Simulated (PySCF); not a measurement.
**CH₇FO₂Si₂: core binding energies at several levels of theory**

Aim: compute the core binding energies of CH₇FO₂Si₂ (`C[Si@@H](O)O[SiH2]F`) at several levels, and see how far they spread and what each costs.

Programs: PySCF 2.14.0, with density-fitted response routines of our own. Each step states its level of theory. These are calculated values for one molecule in the gas phase, unless marked as measured. Atoms are numbered from 0 throughout.

## 1. Starting geometry

13 atoms, charge 0, multiplicity 1; geometry from: GFN2-xTB. The atoms were then displaced at random by about 0.01 Å, so the start is not that level's minimum.

Bonds of the start (Å): C0–Si1 1.89, Si1–O2 1.61, Si1–O3 1.67, O3–Si4 1.57, Si4–F5 1.62, C0–H6 1.10, C0–H7 1.09, C0–H8 1.06, Si1–H9 1.45, O2–H10 0.97, Si4–H11 1.43, Si4–H12 1.44.

## 2. Optimising the geometry at PBE0-D3(BJ)/def2-SVP

The job: settings as JSON, then the geometry in Å.

```
{"job": {"xc": "PBE0", "basis": "def2-SVP", "d3": "d3bj", "grid": 1, "shake": 0.01, "kind": "geom"}, "charge": 0, "multiplicity": 1}
C     -2.036580    -0.460620     0.045950
Si    -0.641100     0.806760     0.155980
O     -0.189980     1.076480     1.680340
O      0.648760     0.200870    -0.714330
Si     2.086890    -0.419140    -0.825180
F      2.531190    -0.827770     0.676980
H     -2.898440    -0.100800     0.626090
H     -2.376670    -0.557530    -0.987660
H     -1.768360    -1.408820     0.434810
H     -0.897290     2.120650    -0.403870
H      0.527060     0.568010     2.091690
H      2.023090    -1.644180    -1.566030
H      2.997260     0.629190    -1.225090
```

Started as:

```sh
OMP_NUM_THREADS=1 python probes_run.py task.json out
```

One launch serves the whole session: the jobs run in the order shown.

Standard output:

```text
step   0  E = -870.83536520  max force = 0.047280
step   1  E = -870.84574389  max force = 0.007948
step   2  E = -870.84635166  max force = 0.004119
step   3  E = -870.84670746  max force = 0.004553
step   4  E = -870.84701335  max force = 0.005383
step   5  E = -870.84723907  max force = 0.003807
step   6  E = -870.84746382  max force = 0.000989
step   7  E = -870.84749926  max force = 0.001296
step   8  E = -870.84754114  max force = 0.000590
step   9  E = -870.84759993  max force = 0.000566
step  10  E = -870.84763222  max force = 0.000716
step  11  E = -870.84768264  max force = 0.000755
step  12  E = -870.84771993  max force = 0.000414
step  13  E = -870.84774808  max force = 0.001167
step  14  E = -870.84776827  max force = 0.000971
step  15  E = -870.84760029  max force = 0.001212
step  16  E = -870.84777275  max force = 0.000657
step  17  E = -870.84779736  max force = 0.000200
step  18  E = -870.84779750  max force = 0.000180
optimisation converged
```


Relaxation path: (the energy doesn't fall at every step)

| step | energy from step 0 (eV) | largest force component (eV/Å) |
| --- | --- | --- |
| 0 | 0.0000 | 2.4312 |
| 1 | -0.2824 | 0.4087 |
| 2 | -0.2990 | 0.2118 |
| 3 | -0.3086 | 0.2341 |
| 4 | -0.3170 | 0.2768 |
| 5 | -0.3231 | 0.1958 |
| 6 | -0.3292 | 0.0509 |
| 7 | -0.3302 | 0.0666 |
| 8 | -0.3313 | 0.0303 |
| 9 | -0.3329 | 0.0291 |
| 10 | -0.3338 | 0.0368 |
| 11 | -0.3352 | 0.0388 |
| 12 | -0.3362 | 0.0213 |
| 13 | -0.3370 | 0.0600 |
| 14 | -0.3375 | 0.0499 |
| 15 | -0.3329 | 0.0623 |
| 16 | -0.3376 | 0.0338 |
| 17 | -0.3383 | 0.0103 |
| 18 | -0.3383 | 0.0093 |

Close pairs (by a distance rule), those that changed most:

| bond | before (Å) | after (Å) | change (Å) |
| --- | --- | --- | --- |
| O3–Si4 | 1.570 | 1.640 | +0.070 |
| Si4–H11 | 1.433 | 1.482 | +0.049 |
| Si1–O2 | 1.612 | 1.661 | +0.048 |
| C0–H8 | 1.059 | 1.101 | +0.042 |
| Si4–H12 | 1.445 | 1.484 | +0.039 |
| Si1–H9 | 1.451 | 1.483 | +0.032 |
| C0–Si1 | 1.888 | 1.858 | -0.030 |
| Si4–F5 | 1.619 | 1.636 | +0.017 |

The final coordinates are the input of the step that follows.

| at the end point | value |
| --- | --- |
| point group (found at 0.08 Å tolerance) | C1 |
| rotational constants (GHz, main isotopes) | 3.721, 1.480, 1.360 |
| dipole moment (D) | 1.18 |

## 3. X-ray photoelectron lines: SCAN, X2C

The job: settings as JSON, then the geometry in Å.

```
{"job": {"kind": "xps"}, "charge": 0, "multiplicity": 1}
C     -2.018603    -0.399493     0.151498
Si    -0.623786     0.823533     0.044645
O      0.134268     1.090738     1.497686
O      0.507878     0.197814    -1.028772
Si     2.019210    -0.389442    -0.783171
F      2.016329    -1.103634     0.688886
H     -2.817223    -0.034122     0.815214
H     -2.451340    -0.576632    -0.845507
H     -1.660194    -1.365348     0.541140
H     -1.056484     2.155118    -0.443822
H      0.589897     0.332908     1.882186
H      2.325090    -1.429689    -1.793611
H      3.040185     0.686480    -0.735888
```

Level: delta-SCF UKS SCAN, pcX-2 on the ionised atom, pcseg-1 elsewhere, spin-free X2C.

Standard output:

```text
ground state, core basis on atom 0 (C), 158 functions
  cycle   1  E = -872.71195592  |g| = 1.08e+00
  cycle   2  E = -872.25644185  |g| = 1.88e+00
  cycle   3  E = -872.92641217  |g| = 1.75e-01
  cycle   4  E = -872.93222165  |g| = 7.65e-02
  cycle   5  E = -872.93332616  |g| = 2.74e-02
  cycle   6  E = -872.93346094  |g| = 7.45e-03
  cycle   7  E = -872.93347095  |g| = 1.77e-03
  cycle   8  E = -872.93347395  |g| = 8.33e-04
  cycle   9  E = -872.93347352  |g| = 2.50e-04
  E(ground) = -873.00117221 Eh
hole in C 1s of atom 0
  cycle   1  E = -861.69753464  |g| = 1.50e+00
  cycle   2  E = -861.18424132  |g| = 1.70e+00
  cycle   3  E = -862.21610291  |g| = 3.39e-01
  cycle   4  E = -862.23967711  |g| = 2.35e-01
  cycle   5  E = -862.25999764  |g| = 4.25e-02
  cycle   6  E = -862.26054197  |g| = 1.44e-02
  cycle   7  E = -862.26057968  |g| = 1.08e-02
  cycle   8  E = -862.26062354  |g| = 2.12e-03
  cycle   9  E = -862.26062805  |g| = 1.24e-03
  cycle  10  E = -862.26062731  |g| = 5.65e-04
  cycle  11  E = -862.26062725  |g| = 1.25e-04
  E(ion) = -862.32753701 Eh   <S^2> = 0.7665   hole on atom = 1.000   binding energy = 290.444 eV
ground state, core basis on atom 1 (Si), 169 functions
  cycle   1  E = -873.04266989  |g| = 2.91e-01
  cycle   2  E = -873.04276665  |g| = 5.58e-02
  cycle   3  E = -873.04282736  |g| = 4.35e-02
  cycle   4  E = -873.04316974  |g| = 9.23e-03
  cycle   5  E = -873.04318757  |g| = 2.29e-03
  cycle   6  E = -873.04318701  |g| = 3.82e-04
  E(ground) = -873.06970007 Eh
hole in Si 1s of atom 1
  cycle   1  E = -804.08084820  |g| = 4.35e+00
  cycle   2  E = -804.21108143  |g| = 2.15e+00
  cycle   3  E = -804.76777223  |g| = 8.53e-01
  cycle   4  E = -805.08004383  |g| = 3.51e-01
  cycle   5  E = -805.11700592  |g| = 1.40e-01
  cycle   6  E = -805.12537548  |g| = 3.17e-02
  cycle   7  E = -805.12551818  |g| = 2.60e-02
  cycle   8  E = -805.12577693  |g| = 6.28e-03
  cycle   9  E = -805.12578944  |g| = 2.55e-03
  cycle  10  E = -805.12579534  |g| = 6.36e-04
  cycle  11  E = -805.12579383  |g| = 1.85e-04
  E(ion) = -805.16033783 Eh   <S^2> = 0.7519   hole on atom = 1.000   binding energy = 1847.908 eV
hole in Si 2p of atom 1
  cycle   1  E = -868.74442453  |g| = 1.24e+00
  cycle   2  E = -868.62476032  |g| = 1.13e+00
  cycle   3  E = -869.00836771  |g| = 3.38e-01
  cycle   4  E = -869.05362592  |g| = 1.28e-01
  cycle   5  E = -869.05860315  |g| = 4.58e-02
  cycle   6  E = -869.05951060  |g| = 1.33e-02
  cycle   7  E = -869.05956706  |g| = 7.43e-03
  cycle   8  E = -869.05958733  |g| = 2.70e-03
  cycle   9  E = -869.05959149  |g| = 4.90e-04
  E(ion) = -869.09710939 Eh   <S^2> = 0.7512   hole on atom = 1.003   binding energy = 108.100 eV
  2p3/2 = 107.842 eV   2p1/2 = 108.469 eV
ground state, core basis on atom 2 (O), 158 functions
  cycle   1  E = -872.96526137  |g| = 1.00e-01
  cycle   2  E = -872.96474605  |g| = 6.96e-02
  cycle   3  E = -872.96501941  |g| = 5.89e-02
  cycle   4  E = -872.96560318  |g| = 6.93e-03
  cycle   5  E = -872.96561594  |g| = 2.15e-03
  cycle   6  E = -872.96561393  |g| = 3.64e-04
  E(ground) = -873.03071671 Eh
hole in O 1s of atom 2
  cycle   1  E = -852.36171507  |g| = 2.22e+00
  cycle   2  E = -851.89518323  |g| = 2.18e+00
  cycle   3  E = -853.11144779  |g| = 4.37e-01
  cycle   4  E = -853.13233214  |g| = 3.26e-01
  cycle   5  E = -853.17134625  |g| = 7.37e-02
  cycle   6  E = -853.17296970  |g| = 3.41e-02
  cycle   7  E = -853.17343095  |g| = 8.05e-03
  cycle   8  E = -853.17344754  |g| = 4.12e-03
  cycle   9  E = -853.17345531  |g| = 1.06e-03
  cycle  10  E = -853.17345816  |g| = 3.68e-04
  E(ion) = -853.23968412 Eh   <S^2> = 0.7616   hole on atom = 1.000   binding energy = 538.541 eV
ground state, core basis on atom 3 (O), 158 functions
  cycle   1  E = -872.96800340  |g| = 1.33e-01
  cycle   2  E = -872.96281322  |g| = 1.96e-01
  cycle   3  E = -872.96948505  |g| = 4.01e-02
  cycle   4  E = -872.96972977  |g| = 1.48e-02
  cycle   5  E = -872.96976602  |g| = 2.44e-03
  cycle   6  E = -872.96976844  |g| = 3.33e-04
  E(ground) = -873.03442484 Eh
hole in O 1s of atom 3
  cycle   1  E = -852.36040149  |g| = 2.23e+00
  cycle   2  E = -851.85945605  |g| = 2.23e+00
  cycle   3  E = -853.11448699  |g| = 4.84e-01
  cycle   4  E = -853.13705229  |g| = 3.86e-01
  cycle   5  E = -853.19053796  |g| = 6.30e-02
  cycle   6  E = -853.19179235  |g| = 2.42e-02
  cycle   7  E = -853.19206785  |g| = 7.08e-03
  cycle   8  E = -853.19208069  |g| = 3.85e-03
  cycle   9  E = -853.19208690  |g| = 8.62e-04
  cycle  10  E = -853.19208778  |g| = 2.36e-04
  E(ion) = -853.25709609 Eh   <S^2> = 0.7621   hole on atom = 1.000   binding energy = 538.169 eV
ground state, core basis on atom 4 (Si), 169 functions
  cycle   1  E = -873.04112488  |g| = 3.12e-01
  cycle   2  E = -873.03561253  |g| = 2.13e-01
  cycle   3  E = -873.03736635  |g| = 1.83e-01
  cycle   4  E = -873.04363843  |g| = 2.38e-02
  cycle   5  E = -873.04372462  |g| = 7.25e-03
  cycle   6  E = -873.04373345  |g| = 8.24e-04
  cycle   7  E = -873.04373262  |g| = 2.44e-04
  E(ground) = -873.06958793 Eh
hole in Si 1s of atom 4
  cycle   1  E = -804.05682991  |g| = 4.35e+00
  cycle   2  E = -802.67321874  |g| = 2.52e+00
  cycle   3  E = -801.29437417  |g| = 1.88e+00
  cycle   4  E = -805.00959609  |g| = 4.04e-01
  cycle   5  E = -805.05899816  |g| = 2.90e-01
  cycle   6  E = -805.08446522  |g| = 1.36e-01
  cycle   7  E = -805.09196576  |g| = 3.10e-02
  cycle   8  E = -805.09222145  |g| = 1.97e-02
  cycle   9  E = -805.09235800  |g| = 4.26e-03
  cycle  10  E = -805.09236432  |g| = 1.74e-03
  cycle  11  E = -805.09236481  |g| = 4.36e-04
  E(ion) = -805.12719260 Eh   <S^2> = 0.7520   hole on atom = 1.000   binding energy = 1848.807 eV
hole in Si 2p of atom 4
  cycle   1  E = -868.72027872  |g| = 1.23e+00
  cycle   2  E = -867.57768557  |g| = 1.57e+00
  cycle   3  E = -868.85052352  |g| = 5.61e-01
  cycle   4  E = -869.01644415  |g| = 1.37e-01
  cycle   5  E = -869.02245542  |g| = 1.00e-01
  cycle   6  E = -869.02574472  |g| = 4.05e-02
  cycle   7  E = -869.02638194  |g| = 1.21e-02
  cycle   8  E = -869.02643377  |g| = 5.45e-03
  cycle   9  E = -869.02644724  |g| = 1.56e-03
  cycle  10  E = -869.02644546  |g| = 5.30e-04
  cycle  11  E = -869.02644547  |g| = 2.09e-04
  E(ion) = -869.06394991 Eh   <S^2> = 0.7512   hole on atom = 1.003   binding energy = 108.999 eV
  2p3/2 = 108.732 eV   2p1/2 = 109.361 eV
ground state, core basis on atom 5 (F), 158 functions
  cycle   1  E = -872.97709878  |g| = 1.25e-01
  cycle   2  E = -872.97644227  |g| = 8.91e-02
  cycle   3  E = -872.97686088  |g| = 7.02e-02
  cycle   4  E = -872.97753664  |g| = 7.45e-03
  cycle   5  E = -872.97755216  |g| = 2.69e-03
  cycle   6  E = -872.97755116  |g| = 2.49e-04
  E(ground) = -873.04929312 Eh
hole in F 1s of atom 5
  cycle   1  E = -846.62570397  |g| = 2.58e+00
  cycle   2  E = -846.60396638  |g| = 2.11e+00
  cycle   3  E = -847.47299601  |g| = 3.66e-01
  cycle   4  E = -847.45259109  |g| = 4.03e-01
  cycle   5  E = -847.51590784  |g| = 4.27e-02
  cycle   6  E = -847.51632570  |g| = 2.86e-02
  cycle   7  E = -847.51662861  |g| = 5.92e-03
  cycle   8  E = -847.51664278  |g| = 1.78e-03
  cycle   9  E = -847.51664193  |g| = 6.93e-04
  cycle  10  E = -847.51664358  |g| = 2.25e-04
  E(ion) = -847.59554249 Eh   <S^2> = 0.7568   hole on atom = 1.000   binding energy = 692.632 eV
```


The holes in one table. −ε is the ground-state orbital energy:

| hole | stands for | environment | ΔSCF (eV; 2p as the shell's mean) | −ε (eV) | ⟨S²⟩ |
| --- | --- | --- | --- | --- | --- |
| C1s on C0 | C0 | methyl carbon bonded to Si | 290.44 | 273.4 | 0.767 |
| Si1s on Si1 | Si1 | silicon bonded to C, 2 O, H | 1847.91 | 1794.4 | 0.752 |
| Si2p on Si1 | Si1 | silicon bonded to C, 2 O, H | 108.05 | 97.0 | 0.751 |
| O1s on O2 | O2 | oxygen bonded to Si, H | 538.54 | 516.7 | 0.762 |
| O1s on O3 | O3 | oxygen bonded to 2 Si | 538.17 | 516.8 | 0.762 |
| Si1s on Si4 | Si4 | silicon bonded to F, O, 2 H | 1848.81 | 1795.0 | 0.752 |
| Si2p on Si4 | Si4 | silicon bonded to F, O, 2 H | 108.94 | 97.7 | 0.751 |
| F1s on F5 | F5 | fluorine bonded to Si | 692.63 | 666.6 | 0.757 |

With the spin-orbit splitting: Si1 2p3/2 107.84, 2p1/2 108.47 eV; Si4 2p3/2 108.73, 2p1/2 109.36 eV. The table gives each 2p level as the mean over the whole 2p shell (two parts 2p3/2, one part 2p1/2), which differs a little from the single hole in the log.

## 4. Core-electron binding energies: B3LYP, X2C

Settings changed since step 3:

```diff
@@ -1,2 +1,2 @@
-{"job": {"kind": "xps"}, "charge": 0, "multiplicity": 1}
+{"job": {"kind": "xps", "xc": "B3LYP"}, "charge": 0, "multiplicity": 1}
 C     -2.018603    -0.399493     0.151498
```

With the program's defaults for keys left out, this is: delta-SCF UKS B3LYP, pcX-2 on the ionised atom, pcseg-1 elsewhere, spin-free X2C.

Standard output:

```text
ground state, core basis on atom 0 (C), 158 functions
  cycle   1  E = -872.86329218  |g| = 1.09e+00
  cycle   2  E = -872.50749451  |g| = 1.76e+00
  cycle   3  E = -873.08136681  |g| = 1.34e-01
  cycle   4  E = -873.08448928  |g| = 6.49e-02
  cycle   5  E = -873.08529206  |g| = 1.77e-02
  cycle   6  E = -873.08534549  |g| = 4.75e-03
  cycle   7  E = -873.08535108  |g| = 8.69e-04
  cycle   8  E = -873.08534990  |g| = 4.39e-04
  E(ground) = -873.08464438 Eh
hole in C 1s of atom 0
  cycle   1  E = -861.85298856  |g| = 1.51e+00
  cycle   2  E = -861.44885562  |g| = 1.65e+00
  cycle   3  E = -862.37978688  |g| = 2.69e-01
  cycle   4  E = -862.39905453  |g| = 1.59e-01
  cycle   5  E = -862.40823178  |g| = 2.26e-02
  cycle   6  E = -862.40843352  |g| = 4.97e-03
  cycle   7  E = -862.40844259  |g| = 3.17e-03
  cycle   8  E = -862.40844605  |g| = 8.60e-04
  cycle   9  E = -862.40844660  |g| = 6.71e-04
  cycle  10  E = -862.40844646  |g| = 1.81e-04
  E(ion) = -862.40770876 Eh   <S^2> = 0.7595   hole on atom = 1.000   binding energy = 290.534 eV
ground state, core basis on atom 1 (Si), 169 functions
  cycle   1  E = -873.16719607  |g| = 1.70e-01
  cycle   2  E = -873.16740118  |g| = 4.93e-02
  cycle   3  E = -873.16759230  |g| = 2.48e-02
  cycle   4  E = -873.16769022  |g| = 5.72e-03
  cycle   5  E = -873.16769428  |g| = 1.39e-03
  cycle   6  E = -873.16769712  |g| = 1.91e-04
  E(ground) = -873.16703212 Eh
hole in Si 1s of atom 1
  cycle   1  E = -804.24408413  |g| = 4.39e+00
  cycle   2  E = -804.56138623  |g| = 2.03e+00
  cycle   3  E = -805.07920324  |g| = 7.13e-01
  cycle   4  E = -805.26879906  |g| = 3.14e-01
  cycle   5  E = -805.30190365  |g| = 9.68e-02
  cycle   6  E = -805.30599108  |g| = 1.42e-02
  cycle   7  E = -805.30605153  |g| = 8.31e-03
  cycle   8  E = -805.30607747  |g| = 2.03e-03
  cycle   9  E = -805.30607928  |g| = 4.16e-04
  E(ion) = -805.30538695 Eh   <S^2> = 0.7516   hole on atom = 1.000   binding energy = 1846.609 eV
hole in Si 2p of atom 1
  cycle   1  E = -868.87720373  |g| = 1.23e+00
  cycle   2  E = -868.86332840  |g| = 1.02e+00
  cycle   3  E = -869.16510800  |g| = 2.65e-01
  cycle   4  E = -869.19113291  |g| = 1.01e-01
  cycle   5  E = -869.19438966  |g| = 3.05e-02
  cycle   6  E = -869.19480631  |g| = 6.52e-03
  cycle   7  E = -869.19482567  |g| = 1.17e-03
  cycle   8  E = -869.19482674  |g| = 7.19e-04
  cycle   9  E = -869.19482637  |g| = 1.73e-04
  E(ion) = -869.19411445 Eh   <S^2> = 0.7514   hole on atom = 1.002   binding energy = 108.109 eV
  2p3/2 = 107.851 eV   2p1/2 = 108.474 eV
ground state, core basis on atom 2 (O), 158 functions
  cycle   1  E = -873.11603740  |g| = 6.94e-02
  cycle   2  E = -873.11591882  |g| = 4.04e-02
  cycle   3  E = -873.11599910  |g| = 3.51e-02
  cycle   4  E = -873.11620510  |g| = 3.97e-03
  cycle   5  E = -873.11620673  |g| = 9.79e-04
  cycle   6  E = -873.11620730  |g| = 2.17e-04
  E(ground) = -873.11566888 Eh
hole in O 1s of atom 2
  cycle   1  E = -852.52695601  |g| = 2.23e+00
  cycle   2  E = -852.28330635  |g| = 2.09e+00
  cycle   3  E = -853.30468403  |g| = 3.11e-01
  cycle   4  E = -853.31871132  |g| = 1.92e-01
  cycle   5  E = -853.33233590  |g| = 3.27e-02
  cycle   6  E = -853.33264187  |g| = 1.43e-02
  cycle   7  E = -853.33272913  |g| = 2.61e-03
  cycle   8  E = -853.33273063  |g| = 1.33e-03
  cycle   9  E = -853.33273166  |g| = 3.70e-04
  E(ion) = -853.33215485 Eh   <S^2> = 0.7566   hole on atom = 1.000   binding energy = 538.337 eV
ground state, core basis on atom 3 (O), 158 functions
  cycle   1  E = -873.11886321  |g| = 8.23e-02
  cycle   2  E = -873.11783279  |g| = 9.42e-02
  cycle   3  E = -873.11926082  |g| = 2.94e-02
  cycle   4  E = -873.11940676  |g| = 5.45e-03
  cycle   5  E = -873.11940839  |g| = 1.60e-03
  cycle   6  E = -873.11940910  |g| = 1.30e-04
  E(ground) = -873.11880488 Eh
hole in O 1s of atom 3
  cycle   1  E = -852.52565862  |g| = 2.24e+00
  cycle   2  E = -852.16425835  |g| = 2.18e+00
  cycle   3  E = -853.31077645  |g| = 3.61e-01
  cycle   4  E = -853.32791562  |g| = 2.56e-01
  cycle   5  E = -853.35123661  |g| = 3.49e-02
  cycle   6  E = -853.35160410  |g| = 1.27e-02
  cycle   7  E = -853.35167646  |g| = 2.62e-03
  cycle   8  E = -853.35167900  |g| = 1.45e-03
  cycle   9  E = -853.35167876  |g| = 2.72e-04
  E(ion) = -853.35099540 Eh   <S^2> = 0.7567   hole on atom = 1.000   binding energy = 537.909 eV
ground state, core basis on atom 4 (Si), 169 functions
  cycle   1  E = -873.16633519  |g| = 1.85e-01
  cycle   2  E = -873.16481504  |g| = 1.31e-01
  cycle   3  E = -873.16627738  |g| = 8.64e-02
  cycle   4  E = -873.16762226  |g| = 1.34e-02
  cycle   5  E = -873.16764968  |g| = 3.52e-03
  cycle   6  E = -873.16765158  |g| = 3.40e-04
  E(ground) = -873.16712959 Eh
hole in Si 1s of atom 4
  cycle   1  E = -804.21945805  |g| = 4.38e+00
  cycle   2  E = -803.88497484  |g| = 2.28e+00
  cycle   3  E = -804.81437765  |g| = 9.25e-01
  cycle   4  E = -805.24231168  |g| = 2.80e-01
  cycle   5  E = -805.26510811  |g| = 1.44e-01
  cycle   6  E = -805.27244565  |g| = 2.79e-02
  cycle   7  E = -805.27272976  |g| = 1.07e-02
  cycle   8  E = -805.27278046  |g| = 3.02e-03
  cycle   9  E = -805.27278298  |g| = 1.61e-03
  cycle  10  E = -805.27278489  |g| = 1.88e-04
  E(ion) = -805.27229393 Eh   <S^2> = 0.7516   hole on atom = 1.000   binding energy = 1847.513 eV
hole in Si 2p of atom 4
  cycle   1  E = -868.85311747  |g| = 1.22e+00
  cycle   2  E = -868.83938740  |g| = 1.01e+00
  cycle   3  E = -869.12097564  |g| = 3.23e-01
  cycle   4  E = -869.15794419  |g| = 1.03e-01
  cycle   5  E = -869.16127640  |g| = 3.43e-02
  cycle   6  E = -869.16168817  |g| = 1.61e-02
  cycle   7  E = -869.16178259  |g| = 2.27e-03
  cycle   8  E = -869.16178521  |g| = 7.81e-04
  cycle   9  E = -869.16178498  |g| = 2.58e-04
  E(ion) = -869.16131068 Eh   <S^2> = 0.7515   hole on atom = 1.002   binding energy = 109.004 eV
  2p3/2 = 108.736 eV   2p1/2 = 109.360 eV
ground state, core basis on atom 5 (F), 158 functions
  cycle   1  E = -873.13629171  |g| = 8.50e-02
  cycle   2  E = -873.13613951  |g| = 5.03e-02
  cycle   3  E = -873.13626763  |g| = 4.15e-02
  cycle   4  E = -873.13651898  |g| = 4.56e-03
  cycle   5  E = -873.13652164  |g| = 1.51e-03
  cycle   6  E = -873.13652229  |g| = 1.30e-04
  E(ground) = -873.13656262 Eh
hole in F 1s of atom 5
  cycle   1  E = -846.79503772  |g| = 2.60e+00
  cycle   2  E = -846.86731160  |g| = 2.07e+00
  cycle   3  E = -847.67129588  |g| = 2.84e-01
  cycle   4  E = -847.66627281  |g| = 2.68e-01
  cycle   5  E = -847.69342461  |g| = 1.85e-02
  cycle   6  E = -847.69348739  |g| = 1.34e-02
  cycle   7  E = -847.69355316  |g| = 1.63e-03
  cycle   8  E = -847.69355346  |g| = 5.59e-04
  cycle   9  E = -847.69355449  |g| = 2.15e-04
  E(ion) = -847.69403675 Eh   <S^2> = 0.7544   hole on atom = 1.000   binding energy = 692.326 eV
```

Hardware: 1 thread of Arm Neoverse V1, shared host; peak memory 0.71 GiB.

Binding energies by hole, beside the orbital energy of the ground state; the difference holds orbital relaxation and, for a density functional, its self-interaction error:

| hole | stands for | environment | ΔSCF (eV; 2p as the shell's mean) | −ε (eV) | ⟨S²⟩ |
| --- | --- | --- | --- | --- | --- |
| C1s on C0 | C0 | methyl carbon bonded to Si | 290.53 | 276.7 | 0.759 |
| Si1s on Si1 | Si1 | silicon bonded to C, 2 O, H | 1846.61 | 1803.9 | 0.752 |
| Si2p on Si1 | Si1 | silicon bonded to C, 2 O, H | 108.06 | 99.6 | 0.751 |
| O1s on O2 | O2 | oxygen bonded to Si, H | 538.34 | 520.9 | 0.757 |
| O1s on O3 | O3 | oxygen bonded to 2 Si | 537.91 | 521.0 | 0.757 |
| Si1s on Si4 | Si4 | silicon bonded to F, O, 2 H | 1847.51 | 1804.5 | 0.752 |
| Si2p on Si4 | Si4 | silicon bonded to F, O, 2 H | 108.94 | 100.2 | 0.752 |
| F1s on F5 | F5 | fluorine bonded to Si | 692.33 | 672.1 | 0.754 |

With the spin-orbit splitting: Si1 2p3/2 107.85, 2p1/2 108.47 eV; Si4 2p3/2 108.74, 2p1/2 109.36 eV. The table gives each 2p level as the mean over the whole 2p shell (two parts 2p3/2, one part 2p1/2), which differs a little from the single hole in the log.

[end of part 1 of 4]
